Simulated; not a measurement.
# Os2O: one candidate structure, part 2 of 3

Where does Os2O go from the start given, 2H molybdenite type (P6_3/mmc, No. 194)?

DFT PBE, scalar-relativistic, plane waves, PAW. The steps go on from the part before.

**3. Rough relaxation on the coarse mesh**

Input file input.yaml:

```yaml
crystal:
  lattice:
    - [2.6711621111, 0.0, 0.0]
    - [-1.3355810556, 2.3132942459, 0.0]
    - [0.0, 0.0, 10.3897252502]
  atoms:
    - { symbol: Os, position: [0.3333333333, 0.6666666667, 0.6275] }
    - { symbol: Os, position: [0.6666666667, 0.3333333333, 0.1275] }
    - { symbol: Os, position: [0.3333333333, 0.6666666667, 0.8725] }
    - { symbol: Os, position: [0.6666666667, 0.3333333333, 0.3725] }
    - { symbol: O, position: [0.3333333333, 0.6666666667, 0.25] }
    - { symbol: O, position: [0.6666666667, 0.3333333333, 0.75] }
basis:
  ecutwfc: 420
kpoints:
  mp_grid: { grid: [6, 6, 2] }
hamiltonian:
  xc: pbe
scf:
  occupations: { method: gaussian, width: 0.1 }
  lower_state_search: "off"
output:
  forces: true
  stress: true
  eigenvalues: true
relax:
  adjacent_minimum: "off"
  f_tol: 0.04
  max_steps: 70
  cell: { stress_tol: 0.4 }
```

The run is started by

```console
dft run input.yaml --threads 1 --pin off --max-ram 2560MiB --backend cpu --events-out ev --progress --plain --runs-dir out
```

Output:

```text
Warning: RAYON_NUM_THREADS=1 ignored (pool sized by the plan → 1); use --threads N
Engine: dft, x86_64-unknown-linux-gnu
Pseudopotentials: kind: paw
Pseudopotential: Os, paw, valence charge 16, recommended cutoff 420 eV (normal), Os.paw
Pseudopotential: O, paw, valence charge 6, recommended cutoff 420 eV (normal), O.paw
Functional definition: PBE
  parameter kappa = 0.804
  parameter beta = 0.06672455060314922
  exchange = pbe_x(kappa = kappa, mu = beta*pi^2/3)
  correlation = pbe_c(beta = beta)
Crystal: 6 atoms, lattice volume = 64.200 Å³
Basis set: ecut = 420 eV, 1265 PW (Γ), exchange–correlation on 36×36×144 points (8 copies of the dense FFT grid, shifted against one another)
Bands: 46, of which v1, the nominal top of the filled ones, is band 38 counted from 1 (37 counted from 0)
Symmetry: 24 space group operations
Space group: P63/mmc (ITA 194), of the structure as read, at distance tolerance 4.0e-5 Å
k-points: 14 of 72
Non-local potential: Os, projectors of the file, l = 0: 3, l = 1: 2, l = 2: 2, l = 3: 1
Non-local potential: O, projectors of the file, l = 0: 2, l = 1: 2, l = 2: 1
PAW form: soft (Blöchl's): semilocal exchange-correlation on the pseudo side does not see the compensation charge
PAW one-centre angular grid: Os, 590 points (default); XC on 64 Gauss nodes
PAW one-centre angular grid: O, 110 points (default); XC on 64 Gauss nodes
Initial density: superposition of atomic densities (neutral atoms: chi_scale 0, normalization atom), corrected by the library's trained network
Initial wavefunctions: pseudopotential atomic-orbital guess
Functional: x = pbe(κ = 0.804, μ = 0.2195149727645171), c = pbe(β = 0.06672455060314922)
SCF iter   1: F=—  HF=-46657.103451 eV  |F-HF|=—  |Δ(HF+E_count)|=         —  Δρ=1.45e-2  dr2=8.85e-2  ethr=1.77e-3  ⟨swp⟩=5.9  Hψ=2314  notcnv=0
preconditioner: auto → Kerker (q_TF=auto, 2.806 Å⁻¹)  [metal: Δε(μ)=0.077 eV  Ē_g=9.414 eV  σ=0.100 eV  W_gap=0.41  n_scr=26 (ndim 8)  ℏωp=30.7 eV  f_vac=0.000  D(μ)=7.80/eV (n_scr^D=92)]
SCF iter   2: F=—  HF=-46657.090858 eV  |F-HF|=—  |Δ(HF+E_count)|=   1.26e-2  Δρ=8.02e-3  dr2=2.73e-2  ethr=1.16e-4  ⟨swp⟩=1.1  Hψ=777  notcnv=0
SCF iter   3: F=—  HF=-46657.086315 eV  |F-HF|=—  |Δ(HF+E_count)|=   4.54e-3  Δρ=1.20e-3  dr2=9.04e-4  ethr=3.59e-5  ⟨swp⟩=2.1  Hψ=1011  notcnv=0
SCF iter   4: F=—  HF=-46657.086249 eV  |F-HF|=—  |Δ(HF+E_count)|=   6.66e-5  Δρ=3.43e-4  dr2=1.41e-4  ethr=1.19e-6  ⟨swp⟩=2.1  Hψ=974  notcnv=0
SCF iter   5: F=—  HF=-46657.086233 eV  |F-HF|=—  |Δ(HF+E_count)|=   1.55e-5  Δρ=7.65e-5  dr2=9.22e-6  ethr=1.85e-7  ⟨swp⟩=2.1  Hψ=799  notcnv=0
SCF iter   6: F=—  HF=-46657.086192 eV  |F-HF|=—  |Δ(HF+E_count)|=   4.14e-5  Δρ=1.64e-5  dr2=3.64e-7  ethr=1.21e-8  ⟨swp⟩=2.0  Hψ=902  notcnv=0
SCF iter   7: F=-46657.086192 eV  HF=-46657.086192 eV  |F-HF|=1.40e-8  |Δ(HF+E_count)|=   3.84e-8  Δρ=4.85e-6  dr2=2.07e-8  ethr=1.32e-10  ⟨swp⟩=8.1  Hψ=2418  notcnv=0
SCF 1 converged in 7 iterations: F = -46657.086192 eV  dr2 = 2.07e-8
relax step   1: F+E_penalty+E_count = -46657.08619167 eV  Δ(F+E_penalty+E_count) = +0.000e0 eV  max|allowed force component| = 8.800e0 eV/Å  Δτ_max = 0.0000 Å  P = +85.332 GPa  Ω = 64.200 Å³  (7 SCF iters, dr2 threshold 1.00e-7 eV, accepted)
Crystal: 6 atoms, lattice volume = 69.935 Å³
Basis set: ecut = 420 eV, 1367 PW (Γ), exchange–correlation on 36×36×144 points (8 copies of the dense FFT grid, shifted against one another)
Initial density: handed on by an earlier stage of this run
Initial wavefunctions: those handed on with the density
iter 1 solved again at ethr=1.04e-3 eV; its pass at ethr=3.10e-3 eV (dr2=7.89e-1 eV) is discarded
SCF iter   1: F=—  HF=-46662.707350 eV  |F-HF|=—  |Δ(HF+E_count)|=         —  Δρ=3.47e-2  dr2=7.94e-1  ethr=1.04e-3  ⟨swp⟩=1.0  Hψ=2985  notcnv=0
preconditioner: auto → Kerker (q_TF=auto, 2.766 Å⁻¹)  [metal: Δε(μ)=0.017 eV  Ē_g=8.088 eV  σ=0.100 eV  W_gap=0.10  n_scr=26 (ndim 8)  ℏωp=29.5 eV  f_vac=0.000  D(μ)=9.68/eV (n_scr^D=148)]
SCF iter   2: F=—  HF=-46662.598562 eV  |F-HF|=—  |Δ(HF+E_count)|=   1.09e-1  Δρ=1.99e-2  dr2=2.96e-1  ethr=1.04e-3  ⟨swp⟩=2.0  Hψ=730  notcnv=0
SCF iter   3: F=—  HF=-46662.536632 eV  |F-HF|=—  |Δ(HF+E_count)|=   6.19e-2  Δρ=2.34e-3  dr2=3.72e-3  ethr=3.90e-4  ⟨swp⟩=2.0  Hψ=1001  notcnv=0
SCF iter   4: F=—  HF=-46662.536499 eV  |F-HF|=—  |Δ(HF+E_count)|=   1.32e-4  Δρ=5.23e-4  dr2=2.21e-4  ethr=4.89e-6  ⟨swp⟩=2.1  Hψ=944  notcnv=0
SCF iter   5: F=—  HF=-46662.536420 eV  |F-HF|=—  |Δ(HF+E_count)|=   7.95e-5  Δρ=1.18e-4  dr2=6.53e-6  ethr=2.90e-7  ⟨swp⟩=2.0  Hψ=907  notcnv=0
SCF iter   6: F=-46662.536421 eV  HF=-46662.536421 eV  |F-HF|=7.95e-8  |Δ(HF+E_count)|=   1.51e-6  Δρ=2.19e-5  dr2=3.18e-7  ethr=7.89e-10  ⟨swp⟩=6.3  Hψ=2469  notcnv=0
SCF 2 converged in 6 iterations: F = -46662.536421 eV  dr2 = 3.18e-7
relax step   2: F+E_penalty+E_count = -46662.53642132 eV  Δ(F+E_penalty+E_count) = -5.450e0 eV  max|allowed force component| = 5.309e0 eV/Å  Δτ_max = 0.1440 Å  P = +18.253 GPa  Ω = 69.935 Å³  energy of the carried Pulay correction = -1.433e-2 eV  (6 SCF iters, dr2 threshold 6.00e-7 eV, accepted)
Crystal: 6 atoms, lattice volume = 68.503 Å³
Basis set: ecut = 420 eV, 1341 PW (Γ), exchange–correlation on 36×36×144 points (8 copies of the dense FFT grid, shifted against one another)
iter 1 solved again at ethr=2.24e-3 eV; its pass at ethr=3.10e-3 eV (dr2=1.70e0 eV) is discarded
SCF iter   1: F=—  HF=-46665.835156 eV  |F-HF|=—  |Δ(HF+E_count)|=         —  Δρ=4.29e-2  dr2=1.74e0  ethr=2.24e-3  ⟨swp⟩=1.0  Hψ=2782  notcnv=0
preconditioner: auto → Kerker (q_TF=auto, 2.776 Å⁻¹)  [metal: Δε(μ)=0.043 eV  Ē_g=8.029 eV  σ=0.100 eV  W_gap=0.24  n_scr=26 (ndim 8)  ℏωp=29.8 eV  f_vac=0.000  D(μ)=6.43/eV (n_scr^D=78)]
SCF iter   2: F=—  HF=-46665.534566 eV  |F-HF|=—  |Δ(HF+E_count)|=   3.01e-1  Δρ=2.46e-2  dr2=7.20e-1  ethr=2.24e-3  ⟨swp⟩=2.0  Hψ=742  notcnv=0
SCF iter   3: F=—  HF=-46665.348668 eV  |F-HF|=—  |Δ(HF+E_count)|=   1.86e-1  Δρ=3.90e-3  dr2=2.80e-2  ethr=9.47e-4  ⟨swp⟩=2.1  Hψ=1035  notcnv=0
SCF iter   4: F=—  HF=-46665.343028 eV  |F-HF|=—  |Δ(HF+E_count)|=   5.64e-3  Δρ=1.40e-3  dr2=4.62e-3  ethr=3.68e-5  ⟨swp⟩=2.2  Hψ=937  notcnv=0
SCF iter   5: F=—  HF=-46665.342013 eV  |F-HF|=—  |Δ(HF+E_count)|=   1.02e-3  Δρ=4.26e-4  dr2=2.40e-4  ethr=6.08e-6  ⟨swp⟩=2.2  Hψ=901  notcnv=0
SCF iter   6: F=—  HF=-46665.341882 eV  |F-HF|=—  |Δ(HF+E_count)|=   1.31e-4  Δρ=1.17e-4  dr2=8.46e-6  ethr=3.16e-7  ⟨swp⟩=2.1  Hψ=898  notcnv=0
SCF iter   7: F=-46665.341887 eV  HF=-46665.341886 eV  |F-HF|=2.05e-7  |Δ(HF+E_count)|=   4.57e-6  Δρ=2.18e-5  dr2=2.26e-7  ethr=7.89e-10  ⟨swp⟩=6.3  Hψ=2709  notcnv=0
SCF 3 converged in 7 iterations: F = -46665.341887 eV  dr2 = 2.26e-7
relax step   3: F+E_penalty+E_count = -46665.34188666 eV  Δ(F+E_penalty+E_count) = -2.805e0 eV  max|allowed force component| = 9.243e-1 eV/Å  Δτ_max = 0.1963 Å  P = +26.005 GPa  Ω = 68.503 Å³  energy of the carried Pulay correction = -1.087e-2 eV  (7 SCF iters, dr2 threshold 6.00e-7 eV, accepted)
[... 12 lines left out ...]
relax step   4: F+E_penalty+E_count = -46666.12779589 eV  Δ(F+E_penalty+E_count) = -7.859e-1 eV  max|allowed force component| = 1.115e0 eV/Å  Δτ_max = 0.0472 Å  P = +16.038 GPa  Ω = 70.323 Å³  energy of the carried Pulay correction = -1.526e-2 eV  (7 SCF iters, dr2 threshold 6.00e-7 eV, accepted)
[... 12 lines left out ...]
relax step   5: F+E_penalty+E_count = -46666.28173233 eV  Δ(F+E_penalty+E_count) = -1.539e-1 eV  max|allowed force component| = 1.073e0 eV/Å  Δτ_max = 0.0417 Å  P = -8.240 GPa  Ω = 73.988 Å³  energy of the carried Pulay correction = -2.375e-2 eV  (7 SCF iters, dr2 threshold 6.00e-7 eV, accepted)
[... 11 lines left out ...]
relax step   6: F+E_penalty+E_count = -46666.37722364 eV  Δ(F+E_penalty+E_count) = -9.549e-2 eV  max|allowed force component| = 7.200e-2 eV/Å  Δτ_max = 0.0237 Å  P = +1.647 GPa  Ω = 72.230 Å³  energy of the carried Pulay correction = -1.973e-2 eV  (6 SCF iters, dr2 threshold 6.00e-7 eV, accepted)
[... 11 lines left out ...]
relax step   7: F+E_penalty+E_count = -46666.37809402 eV  Δ(F+E_penalty+E_count) = -8.704e-4 eV  max|allowed force component| = 2.346e-2 eV/Å  Δτ_max = 0.0011 Å  P = -0.229 GPa  Ω = 72.589 Å³  energy of the carried Pulay correction = -2.056e-2 eV  (6 SCF iters, dr2 threshold 6.00e-7 eV, accepted)
[... 12 lines left out ...]
relax step   8: F+E_penalty+E_count = -46666.41686232 eV  Δ(F+E_penalty+E_count) = -3.877e-2 eV  max|allowed force component| = 2.285e-2 eV/Å  Δτ_max = 0.0000 Å  P = +0.534 GPa  Ω = 72.589 Å³  stress off target by 7.25e-1 GPa  SCF on the basis re-selected at this cell (its energy is not comparable with the rows above)  (6 SCF iters)
[... 13 lines left out ...]
relax step   9: F+E_penalty+E_count = -46666.41687125 eV  Δ(F+E_penalty+E_count) = -8.933e-6 eV  max|allowed force component| = 9.762e-4 eV/Å  Δτ_max = 0.0009 Å  P = +0.023 GPa  Ω = 72.713 Å³  energy of the carried Pulay correction = -2.756e-4 eV  (6 SCF iters, dr2 threshold 6.00e-7 eV, accepted)
iter 1 solved again at ethr=7.65e-8 eV; its pass at ethr=3.10e-3 eV (dr2=5.82e-5 eV) is discarded
SCF iter   1: F=—  HF=-46666.417191 eV  |F-HF|=—  |Δ(HF+E_count)|=         —  Δρ=9.92e-5  dr2=1.67e-7  ethr=7.65e-8  ⟨swp⟩=4.0  Hψ=3876  notcnv=0
preconditioner: auto → Kerker (q_TF=auto, 2.748 Å⁻¹)  [metal: Δε(μ)=0.062 eV  Ē_g=7.325 eV  σ=0.100 eV  W_gap=0.34  n_scr=26 (ndim 8)  ℏωp=28.9 eV  f_vac=0.000  D(μ)=9.16/eV (n_scr^D=136)]
SCF iter   2: F=—  HF=-46666.417196 eV  |F-HF|=—  |Δ(HF+E_count)|=   4.94e-6  Δρ=5.04e-5  dr2=4.17e-8  ethr=2.19e-10  ⟨swp⟩=2.1  Hψ=1055  notcnv=0
iter 3 did not close the SCF: its close was put off for the readings that it lacked (scf_convergence_deferred on its scf_iter line)
SCF iter   3: F=-46666.417203 eV  HF=-46666.417203 eV  |F-HF|=2.50e-9  |Δ(HF+E_count)|=   6.87e-6  Δρ=1.18e-6  dr2=2.68e-10  ethr=5.48e-11  ⟨swp⟩=2.0  Hψ=848  notcnv=0
iter 4 did not close the SCF: its close was put off for the readings that it lacked (scf_convergence_deferred on its scf_iter line)
SCF iter   4: F=-46666.417203 eV  HF=-46666.417203 eV  |F-HF|=2.18e-11  |Δ(HF+E_count)|=   2.66e-9  Δρ=1.74e-7  dr2=1.73e-11  ethr=1.00e-12  ⟨swp⟩=2.3  Hψ=925  notcnv=0
iter 5 did not close the SCF: its close was put off for the readings that it lacked (scf_convergence_deferred on its scf_iter line)
SCF iter   5: F=-46666.417203 eV  HF=-46666.417203 eV  |F-HF|=1.46e-11  |Δ(HF+E_count)|=  1.46e-11  Δρ=6.81e-8  dr2=3.43e-12  ethr=1.00e-12  ⟨swp⟩=1.0  Hψ=644  notcnv=0
iter 6 did not close the SCF: its close was put off for the readings that it lacked (scf_convergence_deferred on its scf_iter line)
SCF iter   6: F=-46666.417203 eV  HF=-46666.417203 eV  |F-HF|=7.28e-12  |Δ(HF+E_count)|=    0.00e0  Δρ=1.34e-8  dr2=1.54e-13  ethr=1.00e-12  ⟨swp⟩=1.0  Hψ=644  notcnv=0
SCF iter   7: F=-46666.417203 eV  HF=-46666.417203 eV  |F-HF|=1.46e-11  |Δ(HF+E_count)|=  1.46e-11  Δρ=3.15e-9  dr2=2.74e-14  ethr=1.00e-12  ⟨swp⟩=1.1  Hψ=1366  notcnv=0
SCF 10 converged in 7 iterations: F = -46666.417203 eV  dr2 = 2.74e-14
relax step  10: F+E_penalty+E_count = -46666.41720282 eV  Δ(F+E_penalty+E_count) = -3.316e-4 eV  max|allowed force component| = 9.484e-4 eV/Å  Δτ_max = 0.0000 Å  P = +0.022 GPa  Ω = 72.713 Å³  stress off target by 3.52e-2 GPa  SCF on the basis re-selected at this cell (its energy is not comparable with the rows above)  (7 SCF iters)
basis re-selected at this cell: Δ(F+E_penalty+E_count) = -3.316e-4 eV, ΔP = -0.001 GPa vs the last step (what re-selecting the basis moved, of the pressure what is left beyond the Pulay correction that the steps carried, after the strain that the cell walked since its last selection, with what the two solves' SCF thresholds leave and, on support functions, any second-order correction that the steps lacked; it is no measure of the basis error at this ecutwfc). This SCF's stress stands 3.52e-2 GPa from its target on what of the cell is left free (relax.cell.stress_tol is 4.00e-1 GPa) and its largest allowed force component is 9.48e-4 eV/Å (relax.f_tol is 4.00e-2 eV/Å): within both
SCF converged after 7 iterations
Free energy (F): -46666.417203 eV
Harris-Foulkes:  -46666.417203 eV  (|F-HF|=1.46e-11)
Internal energy: -46666.371403 eV  (E = F + TS)
E sigma→0 (E₀):  -46666.394303 eV
Entropy (-TS):   -0.045800 eV (-7.633 meV/atom)
Fermi energy:    21.857083 eV
--- Per-component energies (eV) ---
  E_band       = -395.734433
  E_kinetic    = 2596.334260
  E_local      = -4263.774497  (includes V_loc(G=0)·N_el)
  E_nonlocal   = 87.783195
  E_hartree    = 1705.832670
  E_xc         = -1211.818971
  E_vxc        = -1321.100753  (∫ρ·V_xc dr)
  E_paw        = -36360.969034  (= ΣΔE_a)
  E_vpaw       = -906.646146  (= ΣTr[D̂ρ^β])
  E_aug_tail   = 0.004160  (compensation charges beyond the density's cutoff)
  E_ewald      = -9219.763187
  E_smearing   = -0.045800  (= −TS)
  E_closure    = -0.000000  (closes the sum)
  Σ components = -46666.417203   (vs F -46666.417203, Δ=0.00e0)
--- Forces (eV/Å), atoms counted from 1 ---
  atom   1  Os    -0.00000000    -0.00000000    -0.00094838
  atom   2  Os    -0.00000000     0.00000000    -0.00094838
  atom   3  Os    -0.00000000    -0.00000000     0.00094838
  atom   4  Os     0.00000000     0.00000000     0.00094838
  atom   5  O      0.00000000     0.00000000     0.00000000
  atom   6  O     -0.00000000    -0.00000000     0.00000000
  max |Σ_I F_I| component: 4.63e-17 eV/Å
--- Stress (GPa, compression-positive) ---
        0.035167      -0.000000       0.000000
       -0.000000       0.035167      -0.000000
        0.000000      -0.000000      -0.004707
  P = ⅓ Tr σ = 0.0219 GPa (0.219 kbar)
--- Band table (eV; the first three rows and the last of 14) ---
  k-point 0: bands = ["-65.1056", "-65.1053", "-65.0171", "-65.0168", "-24.9758", "-24.9561", "-24.2224", "-24.2005", "-24.1782", "-24.1782", "-24.1772", "-24.1772", "-24.0419", "-24.0419", "-24.0409", "-24.0409", "1.8005", "1.8816", "11.3515", "12.8632", "12.9625", "14.1956", "16.8469", "17.6221", "17.6495", "17.6495", "18.2485", "18.2485", "18.4363", "18.4363", "18.7067", "18.7067", "18.7377", "19.0232", "19.0232", "19.0859", "20.1916", "20.1916", "21.1940", "21.1940", "22.2711", "22.2711", "23.0162", "23.0162", "23.0681", "23.0681"]
  k-point 1: bands = ["-65.1054", "-65.1054", "-65.0169", "-65.0169", "-24.9661", "-24.9661", "-24.2113", "-24.2113", "-24.1777", "-24.1777", "-24.1777", "-24.1777", "-24.0414", "-24.0414", "-24.0414", "-24.0414", "1.8406", "1.8406", "11.8114", "11.8114", "13.8968", "13.8968", "17.1775", "17.1775", "17.8395", "17.8395", "17.8395", "17.8395", "18.6555", "18.6555", "18.6555", "18.6555", "18.9018", "18.9018", "19.5256", "19.5256", "19.5256", "19.5256", "21.8188", "21.8188", "21.8188", "21.8188", "23.0623", "23.0623", "23.0623", "23.0623"]
  k-point 2: bands = ["-65.0868", "-65.0864", "-65.0087", "-65.0084", "-24.9260", "-24.9085", "-24.4319", "-24.4240", "-24.2339", "-24.2329", "-24.2133", "-24.2095", "-24.1617", "-24.1487", "-24.0730", "-24.0719", "2.0741", "2.1211", "12.3350", "13.5842", "13.6796", "15.1010", "16.4593", "16.6483", "17.0087", "17.0786", "17.9898", "18.0898", "18.1049", "18.1244", "18.2609", "18.3006", "19.1175", "19.1278", "19.4213", "19.5322", "20.0984", "20.4810", "21.0866", "21.1888", "21.1922", "22.3740", "22.4914", "23.1207", "23.4367", "23.7145"]
  k-point 13: bands = ["-64.9999", "-64.9999", "-64.9996", "-64.9996", "-24.7974", "-24.7974", "-24.7938", "-24.7938", "-24.7409", "-24.7409", "-24.4695", "-24.4695", "-24.2962", "-24.2962", "-24.2875", "-24.2875", "3.1052", "3.1052", "14.8185", "14.8185", "14.9224", "14.9224", "15.1568", "15.1568", "16.4128", "16.4128", "16.6697", "16.6697", "17.5663", "17.5663", "18.6020", "18.6020", "19.8993", "19.8993", "20.0570", "20.0570", "22.7080", "22.7080", "22.7683", "22.7683", "22.8214", "22.8214", "23.0335", "23.0335", "28.4056", "28.4056"]
--- Relaxed structure (8 steps of the walk, 8 accepted, 2 SCFs on fresh bases) ---
  F+E_penalty+E_count = -46666.41720282 eV   max|allowed force component| = 9.484e-4 eV/Å   (the final SCF, on the basis selected at the relaxed cell)
  cell:  # Å, volume = 72.7135 Å³
    - [2.746713688947689, 2.96840965191903e-11, 0.0]
    - [-1.3733568444995516, 2.378723831536325, 0.0]
    - [0.0, 0.0, 11.129033755443759]
  atoms:
    - { symbol: Os, position: [0.33333333333333337, 0.6666666666666667, 0.5919512119008533] }
    - { symbol: Os, position: [0.6666666666666667, 0.3333333333333333, 0.0919512119008534] }
    - { symbol: Os, position: [0.33333333333333337, 0.6666666666666667, 0.9080487880991467] }
    - { symbol: Os, position: [0.6666666666666667, 0.3333333333333333, 0.40804878809914663] }
    - { symbol: O, position: [0.33333333333333337, 0.6666666666666667, 0.25] }
    - { symbol: O, position: [0.6666666666666667, 0.3333333333333333, 0.7499999999999999] }
```

Run time: 15 s. Hardware: 1 thread of Intel Xeon 6975P-C (Granite Rapids), shared host; peak memory 0.42 GiB.

The steps of the relaxation:

```csv
step,E - E(step 1) (eV/cell),largest force component (eV/Å),pressure (GPa),volume (Å³)
1,0.0000,8.7995,85.33,64.20
2,-5.4502,5.3093,18.25,69.93
3,-8.2557,0.9243,26.00,68.50
4,-9.0416,1.1146,16.04,70.32
5,-9.1955,1.0729,-8.24,73.99
6,-9.2910,0.0720,1.65,72.23
7,-9.2919,0.0235,-0.23,72.59
8,-9.3307,0.0228,0.53,72.59
9,-9.3307,0.0010,0.02,72.71
10,-9.3310,0.0009,0.02,72.71
```

Step 1 is the start. Steps 8, 10 each repeat the geometry before them on a plane-wave basis chosen anew, so the energy can jump there without any move.

|  | before | after | change |
| --- | --- | --- | --- |
| a (Å) | 2.671 | 2.747 | +2.8 % |
| b (Å) | 2.671 | 2.747 | +2.8 % |
| c (Å) | 10.390 | 11.129 | +7.1 % |
| volume (Å³/atom) | 10.70 | 12.12 | +13.3 % |
| shortest distance (Å) | 2.000 | 2.368 | +18.4 % |
| space group (0.01 Å) | P6_3/mmc | P6_3/mmc | same |

The run keeps the 24 symmetry operations of the start, so it could not have lowered the symmetry.

(Part 2 of 3 ends here.)
